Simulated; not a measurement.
# InP2N3: further runs on a relaxed guess

Aim: for this structure of InP2N3, compute bands, density of states and charges.

Method: DFT PBE, scalar-relativistic, plane waves, PAW.

1 further run of the same task is left out (set aside as unsound or not needed).

### 1 The structure to begin with

The structure is hexagonal, space group P6/mmm (No. 191). The conventional cell has a = 5.333 Å, b = 5.333 Å, c = 2.642 Å, α = 90.00°, β = 90.00°, γ = 120.00°. Around In (site symmetry 6/mmm) lie 2 In at 2.64 Å and 12 N at 2.98 Å. P (site symmetry -6m2) is surrounded by 6 N at 2.03 Å. Around N (site symmetry mmm) lie 4 P at 2.03 Å.

Structure file:

```
CELL_PARAMETERS angstrom
5.33283 0.00000 0.00000
-2.66641 4.61837 0.00000
0.00000 0.00000 2.64165
ATOMIC_POSITIONS crystal
In 0.00000 0.00000 0.00000
P 0.33333 0.66667 0.00000
P 0.66667 0.33333 0.00000
N 0.50000 0.00000 0.50000
N 0.50000 0.50000 0.50000
N 0.00000 0.50000 0.50000
```

The cell was relaxed beforehand at this level, from a database cell with other species swapped in; it is a trial structure. At a tolerance of 0.05 Å it has space group P6/mmm (No. 191); it has 10.84 Å³/atom, an uncorrected energy of +1.09 eV/atom over the elements.

### 2 Bands, states and charges

input.yaml

```yaml
crystal:
  lattice:
    - [5.3328291676, 0.0, 0.0]
    - [-2.6664145838, 4.6183655332, 0.0]
    - [0.0, 0.0, 2.6416460261]
  atoms:
    - { symbol: In, position: [0.0, 0.0, 0.0] }
    - { symbol: P, position: [0.3333333333, 0.6666666667, 0.0] }
    - { symbol: P, position: [0.6666666667, 0.3333333333, 0.0] }
    - { symbol: "N", position: [0.5, 0.0, 0.5] }
    - { symbol: "N", position: [0.5, 0.5, 0.5] }
    - { symbol: "N", position: [0.0, 0.5, 0.5] }
basis:
  ecutwfc: 420
kpoints:
  mp_grid: { grid: [12, 12, 14] }
  band_path:
    path:
      - [[0.0, 0.0, 0.0], [0.5, 0.0, 0.0], [0.33333333, 0.33333333, 0.0], [0.0, 0.0, 0.0], [0.0, 0.0, 0.5], [0.5, 0.0, 0.5], [0.33333333, 0.33333333, 0.5], [0.0, 0.0, 0.5]]
      - [[0.5, 0.0, 0.5], [0.5, 0.0, 0.0]]
      - [[0.33333333, 0.33333333, 0.5], [0.33333333, 0.33333333, 0.0]]
    npoints: 14
hamiltonian:
  xc: pbe
scf:
  occupations: { method: gaussian, width: 0.1 }
  n_extra_bands: 15
output:
  forces: true
  stress: true
  eigenvalues: true
  populations: true
  dos: { projected: true, de: 0.02, nscf_kmesh: { grid: [15, 15, 17] } }
  bader: true
```

On the command line:

```sh
> dft run input.yaml --threads 1 --pin off --max-ram 2560MiB --backend cpu --events-out ev --progress --plain --runs-dir out
```

Output:

```text
Warning: RAYON_NUM_THREADS=1 ignored (pool sized by the plan → 1); use --threads N
scf.n_extra_bands = 15 over 19 filled bands (N_el = 38.0): the run solves 34 bands
Engine: dft, x86_64-unknown-linux-gnu
Pseudopotentials: kind: paw
Pseudopotential: In, paw, valence charge 13, recommended cutoff 420 eV (normal), In.paw
Pseudopotential: P, paw, valence charge 5, recommended cutoff 420 eV (normal), P.paw
Pseudopotential: N, paw, valence charge 5, recommended cutoff 420 eV (normal), N.paw
Functional definition: PBE
  parameter kappa = 0.804
  parameter beta = 0.06672455060314922
  exchange = pbe_x(kappa = kappa, mu = beta*pi^2/3)
  correlation = pbe_c(beta = beta)
Crystal: 6 atoms, lattice volume = 65.061 Å³
Basis set: ecut = 420 eV, 1251 PW (Γ), exchange–correlation on 72×72×36 points (8 copies of the dense FFT grid, shifted against one another)
Bands: 34, of which v1, the nominal top of the filled ones, is band 19 counted from 1 (18 counted from 0)
Symmetry: 24 space group operations
Space group: P6/mmm (ITA 191), of the structure as read, at distance tolerance 4.0e-5 Å
k-points: 152 of 2016
Non-local potential: In, projectors of the file, l = 0: 2, l = 1: 2, l = 2: 2, l = 3: 2
Non-local potential: P, projectors of the file, l = 0: 2, l = 1: 2, l = 2: 2
Non-local potential: N, projectors of the file, l = 0: 2, l = 1: 2, l = 2: 1
PAW form: soft (Blöchl's): semilocal exchange-correlation on the pseudo side does not see the compensation charge
PAW one-centre angular grid: In, 590 points (default); XC on 64 Gauss nodes
PAW one-centre angular grid: P, 110 points (default); XC on 64 Gauss nodes
PAW one-centre angular grid: N, 110 points (default); XC on 64 Gauss nodes
Initial density: superposition of atomic densities (neutral atoms: chi_scale 0, normalization atom), corrected by the library's trained network
Initial wavefunctions: pseudopotential atomic-orbital guess
Functional: x = pbe(κ = 0.804, μ = 0.2195149727645171), c = pbe(β = 0.06672455060314922)
SCF iter   1: F=—  HF=-8254.713635 eV  |F-HF|=—  |Δ(HF+E_count)|=         —  Δρ=1.56e-2  dr2=1.11e-1  ethr=1.77e-3  ⟨swp⟩=6.4  Hψ=26821  notcnv=0  defer=564
preconditioner: auto → Kerker (q_TF=auto, 2.494 Å⁻¹)  [metal: Δε(μ)=0.016 eV  Ē_g=16.981 eV  σ=0.100 eV  W_gap=0.09  n_scr=14 (ndim 8)  ℏωp=28.4 eV  f_vac=0.000  D(μ)=1.42/eV (n_scr^D=6)]
SCF iter   2: F=—  HF=-8254.695439 eV  |F-HF|=—  |Δ(HF+E_count)|=   1.82e-2  Δρ=8.42e-3  dr2=4.44e-2  ethr=2.91e-4  ⟨swp⟩=1.0  Hψ=6390  notcnv=0  defer=651
SCF iter   3: F=—  HF=-8254.682470 eV  |F-HF|=—  |Δ(HF+E_count)|=   1.30e-2  Δρ=1.07e-3  dr2=2.48e-3  ethr=1.17e-4  ⟨swp⟩=2.5  Hψ=6565  notcnv=0  defer=651
SCF iter   4: F=—  HF=-8254.681696 eV  |F-HF|=—  |Δ(HF+E_count)|=   7.74e-4  Δρ=3.65e-4  dr2=5.00e-5  ethr=6.52e-6  ⟨swp⟩=2.8  Hψ=6214  notcnv=0  defer=651
SCF iter   5: F=—  HF=-8254.681648 eV  |F-HF|=—  |Δ(HF+E_count)|=   4.81e-5  Δρ=9.25e-5  dr2=5.59e-6  ethr=1.32e-7  ⟨swp⟩=2.1  Hψ=6844  notcnv=0  defer=698
SCF iter   6: F=—  HF=-8254.681648 eV  |F-HF|=—  |Δ(HF+E_count)|=   3.50e-7  Δρ=2.50e-5  dr2=2.62e-7  ethr=1.47e-8  ⟨swp⟩=2.0  Hψ=6313  notcnv=0  defer=699
SCF iter   7: F=-8254.681648 eV  HF=-8254.681648 eV  |F-HF|=7.40e-9  |Δ(HF+E_count)|=   1.13e-8  Δρ=4.69e-6  dr2=1.10e-8  ethr=2.63e-10  ⟨swp⟩=11.7  Hψ=29892  notcnv=0
SCF 1 converged in 7 iterations: F = -8254.681648 eV  dr2 = 1.10e-8
NSCF: frozen V_eff on 129 k-points
NSCF: frozen V_eff on 243 k-points
SCF converged after 7 iterations
Free energy (F): -8254.681648 eV
Harris-Foulkes:  -8254.681648 eV  (|F-HF|=7.40e-9)
Internal energy: -8254.673625 eV  (E = F + TS)
E sigma→0 (E₀):  -8254.677636 eV
Entropy (-TS):   -0.008023 eV (-1.337 meV/atom)
Fermi energy:    12.594519 eV
--- Per-component energies (eV) ---
  E_band       = 123.353389
  E_kinetic    = 773.235934
  E_local      = -1433.171509  (includes V_loc(G=0)·N_el)
  E_nonlocal   = 567.878825
  E_hartree    = 517.484578
  E_xc         = -521.208051
  E_vxc        = -453.742586  (∫ρ·V_xc dr)
  E_paw        = -5668.162927  (= ΣΔE_a)
  E_vpaw       = -365.812931  (= ΣTr[D̂ρ^β])
  E_aug_tail   = 0.000310  (compensation charges beyond the density's cutoff)
  E_ewald      = -2490.730783
  E_smearing   = -0.008023  (= −TS)
  E_closure    = -0.000000  (closes the sum)
  Σ components = -8254.681648   (vs F -8254.681648, Δ=0.00e0)
--- Forces (eV/Å), atoms counted from 1 ---
  atom   1  In    -0.00000000     0.00000000     0.00000000
  atom   2  P     -0.00000000    -0.00000000     0.00000000
  atom   3  P     -0.00000000     0.00000000     0.00000000
  atom   4  N      0.00000000     0.00000000     0.00000000
  atom   5  N      0.00000000    -0.00000000     0.00000000
  atom   6  N      0.00000000     0.00000000     0.00000000
  max |Σ_I F_I| component: 1.85e-17 eV/Å
--- Stress (GPa, compression-positive) ---
        0.007094      -0.000000       0.000000
       -0.000000       0.007094       0.000000
        0.000000       0.000000       0.006251
  P = ⅓ Tr σ = 0.0068 GPa (0.068 kbar)
--- Band table (eV; the first three rows and the last of 152) ---
  k-point 0: bands = ["-7.1036", "-3.2745", "-3.2745", "-2.8110", "-1.7489", "-1.6032", "-1.6032", "-1.4474", "-1.4474", "4.8113", "4.8113", "6.7179", "8.9676", "9.7810", "9.7810", "9.9137", "11.3190", "11.3190", "11.7431", "14.9782", "14.9782", "16.4148", "16.6392", "17.9067", "17.9067", "18.3149", "20.7532", "20.7532", "22.6364", "22.6364", "22.6964", "25.1988", "27.0906", "27.0906"]
  k-point 1: bands = ["-7.0137", "-3.2069", "-3.2069", "-2.7321", "-1.6494", "-1.5952", "-1.5952", "-1.4895", "-1.4895", "4.9130", "4.9130", "6.7831", "7.8347", "9.8522", "9.8522", "10.7702", "10.7702", "10.7972", "11.7826", "14.3459", "15.3505", "15.3505", "17.7597", "17.7597", "18.6272", "18.6300", "20.4339", "20.4339", "22.6357", "22.9259", "22.9259", "25.3825", "26.8222", "27.4937"]
  k-point 2: bands = ["-6.7459", "-3.0096", "-3.0096", "-2.5094", "-1.6047", "-1.6047", "-1.5705", "-1.5705", "-1.3520", "5.2122", "5.2122", "6.0176", "7.2186", "9.5680", "9.5680", "10.0588", "10.0588", "11.7439", "11.8939", "12.2006", "16.0821", "16.0821", "17.1253", "17.1253", "19.2484", "19.9721", "19.9721", "20.4453", "22.5261", "23.6943", "23.6943", "24.6991", "25.9874", "27.5748"]
  k-point 151: bands = ["-3.0488", "-3.0488", "-1.9639", "-1.9639", "-1.8000", "-1.8000", "-1.2051", "-0.9782", "0.7729", "0.7729", "4.2267", "5.6474", "5.6474", "8.6434", "9.2710", "9.2710", "9.7156", "11.1202", "11.1202", "11.5732", "13.5867", "14.2958", "16.2810", "16.2810", "19.3567", "19.3567", "19.7181", "20.7190", "20.7190", "23.4595", "23.4595", "25.5457", "25.5457", "26.5728"]
--- Löwdin populations: 6 sites ---
  site symbol       q [e]
     0     In     12.6757
     1      P      3.8366
     2      P      3.8366
     3      N      5.7464
     4      N      5.7464
     5      N      5.7464
  spilling = 0.010842 (of n_electrons = 38.000000)
--- Bader charges: 6 sites ---
  site symbol  charge [e]  shift [e]
     0     In      0.7357     0.0000
     1      P      1.4931     0.0030
     2      P      1.4931     0.0030
     3      N     -1.2406     0.0020
     4      N     -1.2406     0.0020
     5      N     -1.2406     0.0020
  estimated error of the sums over rays = 7.3e-4 e
```

Wall time 3 min (1 thread of Intel Xeon at 2.50GHz (Skylake/Cascade Lake), shared host); peak memory 0.62 GiB.

Site by site:

```tsv
atom	Löwdin electrons	Bader charge (e)	Bader volume (Å³)
In1	12.68	+0.74	16.9
P2	3.84	+1.49	8.8
P3	3.84	+1.49	8.8
N4	5.75	-1.24	10.2
N5	5.75	-1.24	10.2
N6	5.75	-1.24	10.2
```

The Löwdin counts miss 0.41 of the 38 electrons, which the atomic orbitals do not span, so they are no charges.

bands.tsv at the labelled points (eV, zero at the Fermi level; the bands nearest the Fermi level):

| point | band 16 | band 17 | band 18 | band 19 | band 20 | band 21 | band 22 | band 23 |
| --- | --- | --- | --- | --- | --- | --- | --- | --- |
| Γ | -2.68 | -1.28 | -1.28 | -0.85 | 2.38 | 2.38 | 3.82 | 4.04 |
| M | -1.56 | -1.44 | -1.28 | -0.46 | 1.62 | 1.88 | 3.77 | 4.97 |
| K | -2.70 | -1.29 | -1.07 | 1.06 | 1.06 | 2.78 | 2.78 | 4.42 |
| Γ | -2.68 | -1.28 | -1.28 | -0.85 | 2.38 | 2.38 | 3.82 | 4.04 |
| A | -1.32 | -1.32 | -0.99 | -0.99 | -0.67 | 0.04 | 0.57 | 2.42 |
| L | -3.33 | -1.98 | -1.97 | -0.50 | -0.50 | 0.58 | 1.46 | 2.32 |
| H | -3.32 | -2.88 | -1.47 | -1.47 | -1.02 | 0.99 | 1.70 | 3.69 |
| A | -1.32 | -1.32 | -0.99 | -0.99 | -0.67 | 0.04 | 0.57 | 2.42 |
| L | -3.33 | -1.98 | -1.97 | -0.50 | -0.50 | 0.58 | 1.46 | 2.32 |
| M | -1.56 | -1.44 | -1.28 | -0.46 | 1.62 | 1.88 | 3.77 | 4.97 |
| H | -3.32 | -2.88 | -1.47 | -1.47 | -1.02 | 0.99 | 1.70 | 3.69 |
| K | -2.70 | -1.29 | -1.07 | 1.06 | 1.06 | 2.78 | 2.78 | 4.42 |

States per cell in windows of 1 eV, from dos.tsv and pdos.tsv (zero at the Fermi level):

| from | to | total | In 5s | In 5p | P 3s | P 3p | N 2s | N 2p |
| --- | --- | --- | --- | --- | --- | --- | --- | --- |
| -8 | -7 | 1.86 | 0.22 | 0.09 | 0.07 | 0.45 | 0.17 | 0.83 |
| -7 | -6 | 1.76 | 0.10 | 0.09 | 0.08 | 0.44 | 0.15 | 0.87 |
| -6 | -5 | 1.78 | 0.11 | 0.10 | 0.09 | 0.40 | 0.10 | 0.95 |
| -5 | -4 | 2.16 | 0.12 | 0.16 | 0.14 | 0.39 | 0.13 | 1.18 |
| -4 | -3 | 2.20 | 0.07 | 0.18 | 0.12 | 0.28 | 0.10 | 1.38 |
| -3 | -2 | 2.23 | 0.11 | 0.16 | 0.13 | 0.24 | 0.07 | 1.46 |
| -2 | -1 | 3.18 | 0.25 | 0.12 | 0.16 | 0.27 | 0.06 | 2.22 |
| -1 | 0 | 2.04 | 0.22 | 0.12 | 0.13 | 0.25 | 0.06 | 1.20 |
| 0 | 1 | 1.22 | 0.04 | 0.11 | 0.17 | 0.43 | 0.09 | 0.34 |
| 1 | 2 | 1.57 | 0.06 | 0.23 | 0.24 | 0.39 | 0.09 | 0.48 |
| 2 | 3 | 1.79 | 0.06 | 0.42 | 0.21 | 0.43 | 0.11 | 0.45 |
| 3 | 4 | 2.77 | 0.05 | 0.67 | 0.10 | 0.81 | 0.24 | 0.72 |
| 4 | 5 | 2.98 | 0.05 | 0.68 | 0.10 | 0.98 | 0.17 | 0.75 |
| 5 | 6 | 2.07 | 0.04 | 0.47 | 0.08 | 0.75 | 0.07 | 0.48 |

Below -8 eV lie 21 or so more states.

### 3 Changed: ecutwfc 500 eV, mp_grid.shift [0.5, 0.5, 0.5]

input.yaml

```yaml
crystal:
  lattice:
    - [5.3328291676, 0.0, 0.0]
    - [-2.6664145838, 4.6183655332, 0.0]
    - [0.0, 0.0, 2.6416460261]
  atoms:
    - { symbol: In, position: [0.0, 0.0, 0.0] }
    - { symbol: P, position: [0.3333333333, 0.6666666667, 0.0] }
    - { symbol: P, position: [0.6666666667, 0.3333333333, 0.0] }
    - { symbol: "N", position: [0.5, 0.0, 0.5] }
    - { symbol: "N", position: [0.5, 0.5, 0.5] }
    - { symbol: "N", position: [0.0, 0.5, 0.5] }
basis:
  ecutwfc: "500 eV"
kpoints:
  mp_grid: { grid: [12, 12, 14], shift: [0.5, 0.5, 0.5] }
hamiltonian:
  xc: pbe
scf:
  occupations: { method: gaussian, width: 0.1 }
output:
  forces: true
  eigenvalues: true
  stress: true
```

On the command line:

```sh
> dft run input.yaml --threads 1 --pin off --max-ram 2560MiB --backend cpu --events-out ev --progress --plain --runs-dir out
```

Output:

```text
Warning: crystal.symmetry: narrowed to the stabiliser of the k-point mesh — unitary ops 24 → 8; excluded 16 operations that carry a point of the 12×12×14 mesh (shift [0.5, 0.5, 0.5]) off the mesh (the run samples exactly the mesh kpoints.mp_grid names, as under crystal.symmetry.detect: false, and its converged state has the mesh's symmetry, not the crystal's; ε∞, the Born charges and the force constants of a linear response (`dielectric:` by the response, `phonons.method: dfpt`) are averaged over those of the crystal's operations that the state keeps within a tolerance, where `mesh_tensors`, `unaveraged_element` or `gamma_mean_max_change_ev_ang2` stands beside them; a row that `dielectric.field_direction` solves alone is averaged likewise, with nothing beside; a Γ-centred mesh of equal divisions is mapped onto itself by every operation and keeps the whole group, as does a half-shifted one under kpoints.further_shifts: images)
Warning: RAYON_NUM_THREADS=1 ignored (pool sized by the plan → 1); use --threads N
[... 10 set-up lines as earlier in the session ...]
Crystal: 6 atoms, lattice volume = 65.061 Å³
Basis set: ecut = 500 eV, 1677 PW (Γ), exchange–correlation on 80×80×40 points (8 copies of the dense FFT grid, shifted against one another)
Bands: 25, of which v1, the nominal top of the filled ones, is band 19 counted from 1 (18 counted from 0)
Symmetry: 8 space group operations
k-points: 294 of 2016
[... 10 set-up lines as earlier in the session ...]
SCF iter   1: F=—  HF=-8254.732399 eV  |F-HF|=—  |Δ(HF+E_count)|=         —  Δρ=1.51e-2  dr2=1.04e-1  ethr=1.77e-3  ⟨swp⟩=6.1  Hψ=36968  notcnv=0  defer=3
preconditioner: auto → Kerker (q_TF=auto, 2.494 Å⁻¹)  [metal: Δε(μ)=0.005 eV  Ē_g=12.699 eV  σ=0.100 eV  W_gap=0.03  n_scr=14 (ndim 8)  ℏωp=28.4 eV  f_vac=0.000  D(μ)=1.38/eV (n_scr^D=6)]
SCF iter   2: F=—  HF=-8254.714552 eV  |F-HF|=—  |Δ(HF+E_count)|=   1.78e-2  Δρ=7.98e-3  dr2=3.91e-2  ethr=2.73e-4  ⟨swp⟩=1.0  Hψ=9705  notcnv=0  defer=6
SCF iter   3: F=—  HF=-8254.703301 eV  |F-HF|=—  |Δ(HF+E_count)|=   1.13e-2  Δρ=1.03e-3  dr2=2.65e-3  ethr=1.03e-4  ⟨swp⟩=2.7  Hψ=12114  notcnv=0  defer=6
SCF iter   4: F=—  HF=-8254.702477 eV  |F-HF|=—  |Δ(HF+E_count)|=   8.24e-4  Δρ=3.01e-4  dr2=8.20e-5  ethr=6.98e-6  ⟨swp⟩=2.4  Hψ=10280  notcnv=0  defer=8
SCF iter   5: F=—  HF=-8254.702508 eV  |F-HF|=—  |Δ(HF+E_count)|=   3.13e-5  Δρ=7.92e-5  dr2=6.70e-6  ethr=2.16e-7  ⟨swp⟩=2.7  Hψ=11641  notcnv=0  defer=235
SCF iter   6: F=—  HF=-8254.702507 eV  |F-HF|=—  |Δ(HF+E_count)|=   1.19e-6  Δρ=2.65e-5  dr2=2.61e-7  ethr=1.76e-8  ⟨swp⟩=2.0  Hψ=11637  notcnv=0  defer=251
SCF iter   7: F=-8254.702507 eV  HF=-8254.702507 eV  |F-HF|=5.71e-9  |Δ(HF+E_count)|=   3.02e-8  Δρ=4.42e-6  dr2=1.10e-8  ethr=2.63e-10  ⟨swp⟩=8.7  Hψ=36000  notcnv=0
SCF 1 converged in 7 iterations: F = -8254.702507 eV  dr2 = 1.10e-8
SCF converged after 7 iterations
Free energy (F): -8254.702507 eV
Harris-Foulkes:  -8254.702507 eV  (|F-HF|=5.71e-9)
Internal energy: -8254.694131 eV  (E = F + TS)
E sigma→0 (E₀):  -8254.698319 eV
Entropy (-TS):   -0.008376 eV (-1.396 meV/atom)
Fermi energy:    12.522380 eV
--- Per-component energies (eV) ---
  E_band       = 123.242981
  E_kinetic    = 773.029706
  E_local      = -1433.069563  (includes V_loc(G=0)·N_el)
  E_nonlocal   = 568.043317
  E_hartree    = 517.398010
  E_xc         = -521.134714
  E_vxc        = -453.643444  (∫ρ·V_xc dr)
  E_paw        = -5668.230151  (= ΣΔE_a)
  E_vpaw       = -365.909672  (= ΣTr[D̂ρ^β])
  E_aug_tail   = 0.000048  (compensation charges beyond the density's cutoff)
  E_ewald      = -2490.730783
  E_smearing   = -0.008376  (= −TS)
  E_closure    = -0.000000  (closes the sum)
  Σ components = -8254.702507   (vs F -8254.702507, Δ=0.00e0)
--- Forces (eV/Å), atoms counted from 1 ---
  atom   1  In     0.00000000    -0.00000000     0.00000000
  atom   2  P      0.00293254    -0.00169310     0.00000000
  atom   3  P     -0.00293254     0.00169310     0.00000000
  atom   4  N     -0.00000000     0.00000000     0.00000000
  atom   5  N     -0.00000000    -0.00000000     0.00000000
  atom   6  N      0.00000000    -0.00000000     0.00000000
  max |Σ_I F_I| component: 7.89e-30 eV/Å
--- Stress (GPa, compression-positive) ---
       -0.408568      -0.042280       0.000000
       -0.042280      -0.457389       0.000000
        0.000000       0.000000       0.479698
  P = ⅓ Tr σ = -0.1288 GPa (-1.288 kbar)
--- Band table (eV; the first three rows and the last of 294) ---
  k-point 0: bands = ["-7.0596", "-3.4316", "-3.2556", "-2.7924", "-1.7203", "-1.6177", "-1.4598", "-1.4594", "-1.4116", "4.7028", "4.8882", "6.8945", "8.5387", "9.3990", "9.7469", "10.6610", "11.1146", "11.1639", "11.6565", "15.0381", "15.1927", "15.5325", "17.6340", "17.6770", "17.8599"]
  k-point 1: bands = ["-6.8804", "-3.2888", "-3.1216", "-2.6381", "-1.6709", "-1.6044", "-1.5402", "-1.5371", "-1.2558", "4.9035", "5.0886", "6.7336", "7.3630", "9.6376", "9.8625", "10.1626", "10.2179", "11.5619", "11.7452", "13.3585", "15.7007", "15.7940", "17.4299", "17.5243", "19.0437"]
  k-point 2: bands = ["-6.5261", "-3.0145", "-2.8653", "-2.3577", "-1.6865", "-1.6852", "-1.6093", "-1.5622", "-0.9010", "5.1813", "5.3047", "5.4791", "7.5967", "8.7645", "8.8700", "9.9575", "10.1702", "11.2961", "11.8900", "12.3914", "16.4352", "16.4720", "16.5954", "16.6169", "19.4482"]
  k-point 293: bands = ["-3.5034", "-2.4935", "-2.2775", "-1.9886", "-1.8050", "-1.7741", "-1.2418", "-0.8891", "0.3548", "1.5933", "4.3803", "4.3964", "6.7822", "7.8461", "8.8305", "9.1552", "10.5827", "10.7201", "12.0738", "12.2379", "13.2118", "14.0744", "15.0666", "17.5978", "18.1487"]
```

Run time: 53 s. Hardware: 1 thread of Intel Xeon at 2.50GHz (Skylake/Cascade Lake), shared host; peak memory 0.72 GiB.

```tsv
run	ending	energy change	pressure (GPa)	gap (eV)	force (eV/Å)	cycles	time
step 2	converged	0	0.0	0.00	0.00	7	3 min
variant	converged	-3.5 meV/atom	-0.1	0.00	0.00	7	53 s
```

Changing the cutoff and k-point mesh moves the energy by -3.5 meV/atom. More than one kind of setting changed, and this run alone doesn't tell their shares apart.

### 4 Outcome

| quantity | value |
| --- | --- |
| gap | none (metal) |
| states at the Fermi level | 1.87 per eV per cell |
| Bader charges | In +0.74, P +1.49, N -1.24 e |

What this shows: There is no gap at this level. Of the projected weight within 0.25 eV of the Fermi level, the largest part is N 2p (36 %) and P 3p (25 %). Charge transfer between the atoms is strong (Bader charges up to 1.5 e). Spin polarisation is off in the runs that give these values; a magnetic solution could lie lower.
